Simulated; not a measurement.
# AcTe (zincblende): from the first guess to the electronic structure, part 2 of 2

What volume does AcTe (zincblende) take, and is it a metal or an insulator at this level? The pressure is brought towards zero step by step, and the electronic structure follows. The cell was built by placing the elements on the sites of a structure type; the runs don't test whether it is the stable form.

DFT PBE, scalar-relativistic, plane waves, PAW.

**8. A single point with the electronic structure**

The input, input.yaml:

```yaml
crystal:
  lattice:
    - [0.0, 3.7373846995, 3.7373846995]
    - [3.7373846995, 0.0, 3.7373846995]
    - [3.7373846995, 3.7373846995, 0.0]
  atoms:
    - { symbol: Ac, position: [0.0, 0.0, 0.0] }
    - { symbol: Te, position: [0.25, 0.25, 0.25] }
basis:
  ecutwfc: 600
  ecutrho_ratio: 5
kpoints:
  mp_grid: { grid: [8, 8, 8] }
  band_path:
    path:
      - [[0.0, 0.0, 0.0], [-0.5, -0.5, 0.0], [-0.375, -0.375, 0.25]]
      - [[-0.375, 0.0, 0.375], [0.0, 0.0, 0.0], [0.0, 0.0, 0.5], [-0.5, -0.25, 0.25], [-0.5, -0.5, 0.0]]
    npoints: 14
hamiltonian:
  xc: pbe
scf:
  occupations: { method: gaussian, width: 0.05 }
  n_extra_bands: 12
output:
  forces: true
  stress: true
  eigenvalues: true
  populations: true
  hubbard: { sites: [{ species: Ac, l: f }] }
  dos: { projected: true, de: 0.02, nscf_kmesh: { grid: [12, 12, 12] } }
  bader: true
  write_density: true
  write_potential: true
  elf: true
  volumetric_format: npy
```

On the command line:

```console
> dft run input.yaml --threads 2 --pin off --max-ram 3072MiB --backend cpu --events-out ev --progress --plain --runs-dir out
```

What it wrote:

```text
Warning: RAYON_NUM_THREADS=2 ignored (pool sized by the plan → 2); use --threads N
Ac: projections on atomic orbitals take those of the free atom [Xe 4f14] 5d10 5f0 6s2 6p6 6d1 7s2, of charge +0.00 (hamiltonian.pseudopotentials.projection_atoms); the dataset's partial waves leave at most 8.6e-6 of an orbital's norm unspanned inside its sphere
scf.n_extra_bands = 12 over 19 filled bands (N_el = 37.0): the run solves 31 bands
Engine: dft, aarch64-unknown-linux-gnu
Pseudopotentials: kind: paw
Pseudopotential: Ac, paw, valence charge 21, recommended cutoff 590 eV (normal), Ac.paw
Pseudopotential: Te, paw, valence charge 16, recommended cutoff 420 eV (normal), Te.paw
Functional definition: PBE
  parameter kappa = 0.804
  parameter beta = 0.06672455060314922
  exchange = pbe_x(kappa = kappa, mu = beta*pi^2/3)
  correlation = pbe_c(beta = beta)
Crystal: 2 atoms, lattice volume = 104.408 Å³
Basis set: ecut = 600 eV, 3479 PW (Γ), exchange–correlation on 96×96×96 points (8 copies of the dense FFT grid, shifted against one another)
Bands: 31, of which v1, the nominal top of the filled ones, is band 19 counted from 1 (18 counted from 0)
Symmetry: 24 space group operations
Space group: F-43m (ITA 216), of the structure as read, at distance tolerance 4.7e-5 Å
k-points: 29 of 512 (time reversal used)
Non-local potential: Ac, projectors of the file, l = 0: 3, l = 1: 3, l = 2: 3, l = 3: 3
Non-local potential: Te, projectors of the file, l = 0: 2, l = 1: 2, l = 2: 2, l = 3: 2
PAW form: soft (Blöchl's): semilocal exchange-correlation on the pseudo side does not see the compensation charge
PAW one-centre angular grid: Ac, 590 points (default); XC on 64 Gauss nodes
PAW one-centre angular grid: Te, 590 points (default); XC on 64 Gauss nodes
Initial density: superposition of atomic densities (chi_scale 0.1, normalization cell, long waves kept (reshape's long-wave potential 0.00 eV rms))
Initial wavefunctions: pseudopotential atomic-orbital guess
Functional: x = pbe(κ = 0.804, μ = 0.2195149727645171), c = pbe(β = 0.06672455060314922)
SCF iter   1: F=—  HF=-23017.433836 eV  |F-HF|=—  |Δ(HF+E_count)|=         —  Δρ=3.56e-2  dr2=2.63e0  ethr=3.10e-3  ⟨swp⟩=9.7  Hψ=5756  notcnv=0  defer=7
preconditioner: auto → LDOS  [insulator: Δε(μ)=0.085 eV  Ē_g=6.680 eV  σ=0.050 eV  W_gap=0.72  n_scr=14 (ndim 8)  ℏωp=10.9 eV  f_vac=0.056  D(μ)=1.23/eV (n_scr^D=8)  ε∞_Penn≈3.7  β→1.0]
SCF iter   2: F=—  HF=-23017.057015 eV  |F-HF|=—  |Δ(HF+E_count)|=   3.77e-1  Δρ=2.63e-2  dr2=1.56e0  ethr=3.10e-3  ⟨swp⟩=4.8  Hψ=2303  notcnv=0  defer=210
SCF iter   3: F=—  HF=-23016.486009 eV  |F-HF|=—  |Δ(HF+E_count)|=   5.71e-1  Δρ=4.25e-3  dr2=2.00e-2  ethr=3.10e-3  ⟨swp⟩=3.0  Hψ=1836  notcnv=0  defer=204
SCF iter   4: F=—  HF=-23016.490920 eV  |F-HF|=—  |Δ(HF+E_count)|=   4.91e-3  Δρ=1.34e-3  dr2=2.17e-3  ethr=5.40e-5  ⟨swp⟩=2.0  Hψ=1441  notcnv=0  defer=204
SCF iter   5: F=—  HF=-23016.491752 eV  |F-HF|=—  |Δ(HF+E_count)|=   8.31e-4  Δρ=3.09e-4  dr2=1.54e-4  ethr=5.87e-6  ⟨swp⟩=2.7  Hψ=1264  notcnv=0  defer=204
SCF iter   6: F=—  HF=-23016.491837 eV  |F-HF|=—  |Δ(HF+E_count)|=   8.54e-5  Δρ=7.66e-5  dr2=6.99e-6  ethr=4.16e-7  ⟨swp⟩=3.0  Hψ=1235  notcnv=0  defer=204
SCF iter   7: F=—  HF=-23016.491902 eV  |F-HF|=—  |Δ(HF+E_count)|=   6.47e-5  Δρ=2.18e-5  dr2=5.42e-7  ethr=1.89e-8  ⟨swp⟩=2.7  Hψ=1349  notcnv=0  defer=204
SCF iter   8: F=-23016.491902 eV  HF=-23016.491902 eV  |F-HF|=4.86e-9  |Δ(HF+E_count)|=   6.22e-8  Δρ=4.80e-6  dr2=2.39e-8  ethr=2.70e-10  ⟨swp⟩=18.8  Hψ=8451  notcnv=0
SCF 1 converged in 8 iterations: F = -23016.491902 eV  dr2 = 2.39e-8
NSCF: frozen V_eff on 86 k-points
NSCF: frozen V_eff on 72 k-points
SCF converged after 8 iterations
Free energy (F): -23016.491902 eV
Harris-Foulkes:  -23016.491902 eV  (|F-HF|=4.86e-9)
Internal energy: -23016.490419 eV  (E = F + TS)
E sigma→0 (E₀):  -23016.491160 eV
Entropy (-TS):   -0.001483 eV (-0.741 meV/atom)
Fermi energy:    8.307746 eV
--- Per-component energies (eV) ---
  E_band       = -1044.305063
  E_kinetic    = 575.316454
  E_local      = -5723.164803  (includes V_loc(G=0)·N_el)
  E_nonlocal   = 320.596231
  E_hartree    = 2463.169670
  E_xc         = -741.251051
  E_vxc        = -325.350371  (∫ρ·V_xc dr)
  E_paw        = -16313.976843  (= ΣΔE_a)
  E_vpaw       = -818.043151  (= ΣTr[D̂ρ^β])
  E_aug_tail   = 0.000706  (compensation charges beyond the density's cutoff)
  E_ewald      = -3597.180783
  E_smearing   = -0.001483  (= −TS)
  E_closure    = 0.000000  (closes the sum)
  Σ components = -23016.491902   (vs F -23016.491902, Δ=0.00e0)
--- Forces (eV/Å), atoms counted from 1 ---
  atom   1  Ac     0.00000000    -0.00000000     0.00000000
  atom   2  Te    -0.00000000    -0.00000000     0.00000000
  max |Σ_I F_I| component: 3.62e-16 eV/Å
--- Stress (GPa, compression-positive) ---
       -0.013966       0.000000       0.000000
        0.000000      -0.013966       0.000000
       -0.000000       0.000000      -0.013966
  P = ⅓ Tr σ = -0.0140 GPa (-0.140 kbar)
--- Band table (eV; the first three rows and the last of 29) ---
  k-point 0: bands = ["-67.6715", "-67.6715", "-67.6568", "-67.6568", "-67.6568", "-29.1422", "-29.1422", "-29.1422", "-29.1303", "-29.1303", "-28.3976", "-8.0851", "-8.0851", "-8.0851", "-3.7248", "4.5566", "4.5566", "4.5566", "7.5303", "9.3414", "9.3414", "10.9182", "10.9182", "10.9182", "12.2325", "12.2325", "12.2325", "12.6192", "13.5461", "13.5461", "13.5461"]
  k-point 1: bands = ["-67.6715", "-67.6715", "-67.6568", "-67.6568", "-67.6568", "-29.1429", "-29.1422", "-29.1422", "-29.1303", "-29.1303", "-28.3964", "-8.1218", "-8.0885", "-8.0885", "-3.6576", "4.4478", "4.5999", "4.5999", "7.9008", "9.2287", "9.2287", "10.8310", "11.1673", "11.1673", "12.1522", "12.1522", "12.2365", "12.3817", "12.8926", "13.3130", "13.3130"]
  k-point 2: bands = ["-67.6715", "-67.6715", "-67.6568", "-67.6568", "-67.6568", "-29.1446", "-29.1422", "-29.1422", "-29.1303", "-29.1303", "-28.3936", "-8.2064", "-8.0966", "-8.0966", "-3.5006", "4.3062", "4.7019", "4.7019", "8.6638", "9.1404", "9.1404", "10.7522", "11.0517", "11.4898", "11.4898", "11.8688", "11.8688", "12.2461", "12.7858", "12.9471", "12.9471"]
  k-point 28: bands = ["-67.6715", "-67.6715", "-67.6568", "-67.6568", "-67.6568", "-29.1487", "-29.1421", "-29.1420", "-29.1304", "-29.1303", "-28.3870", "-8.3244", "-8.1609", "-8.1405", "-3.1369", "4.2810", "4.6892", "5.2950", "7.9071", "8.9217", "9.9531", "10.3258", "11.6399", "11.6705", "11.7018", "11.8479", "11.9440", "12.0265", "12.0958", "12.1047", "13.5915"]
--- Löwdin populations: 2 sites ---
  site symbol       q [e]
     0     Ac     20.9237
     1     Te     15.9907
  spilling = 0.002311 (of n_electrons = 37.000000)
--- Bader charges: 2 sites ---
  site symbol  charge [e]  shift [e]
     0     Ac      1.4776     0.0000
     1     Te     -1.4776     0.0000
  estimated error of the sums over rays = 2.7e-4 e
--- Occupation matrices: 1 shell (Löwdin-built; ε = 2.00e-2, provisional) ---
  Ac0 f_5F: site group Td (-43m)
  Ac0 f_5F -      Tr n = 0.1584  λ = 0.017 0.017 0.017 0.024 0.024 0.024 0.034  [7× z3 0.14 (T1 0.43) T1(0.43)]
  Tr n, λ and their labels are of the run-group-symmetrised matrices; stabiliser: 48 of 48 elements of G0×{1,Θ} (closed), max defect 1.2e-16 at τ = 4.2e-3
```

Wall time 46 s (2 threads of Arm Neoverse V1, shared host); peak memory 0.72 GiB.

Read off: volume 52.204 Å³/atom, pressure -0.01 GPa, a metal on this mesh.

From the band file, the three levels under and over the Fermi level at the path's corners (eV, zero at the Fermi level):

```tsv
point	filled	empty
Γ	-3.75 -3.75 -0.78	1.03 1.03 2.61
X	-3.02 -3.02 -0.35	0.62 1.92 1.92
U	-3.32 -3.16 -0.36	0.87 1.19 2.64
K	-3.32 -3.16 -0.36	0.87 1.19 2.64
L	-3.98 -3.47 -3.47	0.73 1.21 1.25
W	-3.62 -3.01 -0.40	0.61 1.65 2.02
```

Bands that cross the Fermi level on the path (counted from 0), with the number of crossings: 18: 6.

States per cell in windows of 1 eV (zero at the Fermi level), total and by projection:

```tsv
from	to	total	Ac 5f	Ac 6d	Te 5p	Ac 7s
-7	-6	0.00	0.00	0.00	0.00	0.00
-6	-5	0.00	0.00	0.00	0.00	0.00
-5	-4	1.39	0.04	0.22	0.88	0.21
-4	-3	4.60	0.16	0.91	3.32	0.10
-3	-2	0.01	0.00	0.00	0.01	0.00
-2	-1	0.00	0.00	0.00	0.00	0.00
-1	0	0.92	0.04	0.70	0.03	0.06
0	1	2.90	0.27	2.03	0.17	0.24
1	2	2.56	0.30	1.83	0.09	0.16
2	3	4.34	1.33	1.91	0.22	0.42
3	4	10.31	8.11	1.13	0.21	0.32
```


Axes a, b and c in the maps are those of this run's conventional cell (a, b, c = 7.475, 7.475, 7.475 Å).

Density in a lattice plane of the grid's cell (edges 7.47 and 7.47 Å, at 0.000 of the third edge), which holds Ac.

Ten even steps from ' ' (0.01 e/Å³) to '@' (46.09 e/Å³):
```
::..                                          ..
                                                
                                                
                                                
                                                
                                                
                                                
                                                
                      ..::..                    
                      ::@@::                    
                      ..::..                    
                                                
                                                
                                                
                                                
                                                
                                                
                                                
::..                                          ..
@@::                                          ::
```
Columns run along the first of these edges and rows up along the second, over one cell in 24 and 20 even steps from the bottom left corner. Atoms in the plane (fractional): Ac at (0.00, 0.00), Ac at (0.50, 0.50).

ELF in the same plane.

Ten even steps from ' ' (0.01) to '@' (0.70):
```
  --%%@@++..                          ..++@@%%--
%%@@@@##--..........          ..........--##@@@@
%%%%**--..::--==--::..      ..::--==--::..--**%%
::......::==++++==::..      ..::==++++==::......
      ::==******==::          ::==******==::    
    ..::==++++==::......::......::==++++==::..  
    ..::--==--::..--**%%%%%%**--..::--==--::..  
      ..........--##@@@@%%@@@@##--..........    
              ..++@@%%--  --%%@@++..            
              ..##@@**      **@@##..            
              ..++@@%%--  --%%@@++..            
      ..........--##@@@@%%@@@@##--..........    
    ..::--==--::..--**%%%%%%**--..::--==--::..  
    ..::==++++==::......::......::==++++==::..  
      ::==******==::          ::==******==::    
::......::==++++==::..      ..::==++++==::......
%%%%**--..::--==--::..      ..::--==--::..--**%%
%%@@@@##--..........          ..........--##@@@@
  --%%@@++..                          ..++@@%%--
    **@@##..                          ..##@@**  
```
Columns run along the first of these edges and rows up along the second, over one cell in 24 and 20 even steps from the bottom left corner. Atoms in the plane (fractional): Ac at (0.00, 0.00), Ac at (0.50, 0.50).

Both are smooth fields of the valence electrons: close to the nuclei they are not physical.

Maxima of ELF outside the ion cores: 0.72 beside Te, off the lines to its neighbours, 1.4 Å from Te; 0.66 between the atoms, 3.2 Å from Ac.

ELF in the plane through atom 1 (Ac) and two of its nearest Te neighbours, 7.2 Å on a side, that atom in the middle and its first bond to the right.

Values, 10 rows by 13 columns:
```
0.69 0.26 0.62 0.51 0.19 0.37 0.65 0.53 0.10 0.02 0.01 0.02 0.06
0.62 0.31 0.63 0.40 0.02 0.17 0.59 0.57 0.11 0.01 0.01 0.02 0.08
0.54 0.13 0.54 0.70 0.60 0.66 0.60 0.21 0.03 0.04 0.19 0.31 0.32
0.13 0.18 0.27 0.29 0.21 0.31 0.47 0.33 0.05 0.33 0.69 0.65 0.68
0.54 0.58 0.31 0.11 0.54 0.59 0.12 0.58 0.39 0.54 0.52 0.10 0.18
0.54 0.58 0.31 0.10 0.54 0.59 0.13 0.59 0.40 0.53 0.52 0.09 0.17
0.24 0.24 0.14 0.05 0.05 0.35 0.62 0.49 0.12 0.38 0.70 0.68 0.67
0.29 0.07 0.03 0.03 0.03 0.04 0.08 0.15 0.23 0.25 0.20 0.14 0.37
0.49 0.08 0.01 0.01 0.03 0.10 0.29 0.55 0.64 0.40 0.12 0.50 0.65
0.42 0.05 0.01 0.03 0.06 0.11 0.24 0.45 0.55 0.35 0.10 0.34 0.70
```
Atoms in the plane (Å from the middle): Te (-1.1, 3.1), Ac (0.0, 0.0), Te (3.2, 0.0).

**9. Results**

This closing draws on all 2 parts. Changes of volume or cell count from the first structure of part 1.

| quantity | value |
| --- | --- |
| space group | F-43m (No. 216) |
| conventional cell | a = 7.475 Å, b = 7.475 Å, c = 7.475 Å, α = 90.00°, β = 90.00°, γ = 90.00° |
| volume | 52.204 Å³/atom |
| pressure | -0.01 GPa |
| gap | none (metal) |
| states at the Fermi level | 2.0 per eV per cell |
| Bader charges | Ac +1.48; Te -1.48 e |
| highest ELF outside the cores | 0.72, about 1.4 Å from Te |

**Reading.** Over the 5 runs shown the cell moved from 58.29 to 52.20 Å³/atom, a change of -10.4 %, where the pressure is zero within 0.01 GPa. Bands cross the Fermi level, so it is a metal at this level; the largest share of the states at the Fermi level is Ac 6d (74 % of the projected weight). Ac gives up the most charge, +1.48 e by Bader's partition. Spin–orbit coupling is left out, though the cell holds Ac; in elements this heavy it can shift levels and gaps by tenths of an eV. Spin polarisation wasn't allowed in this run.
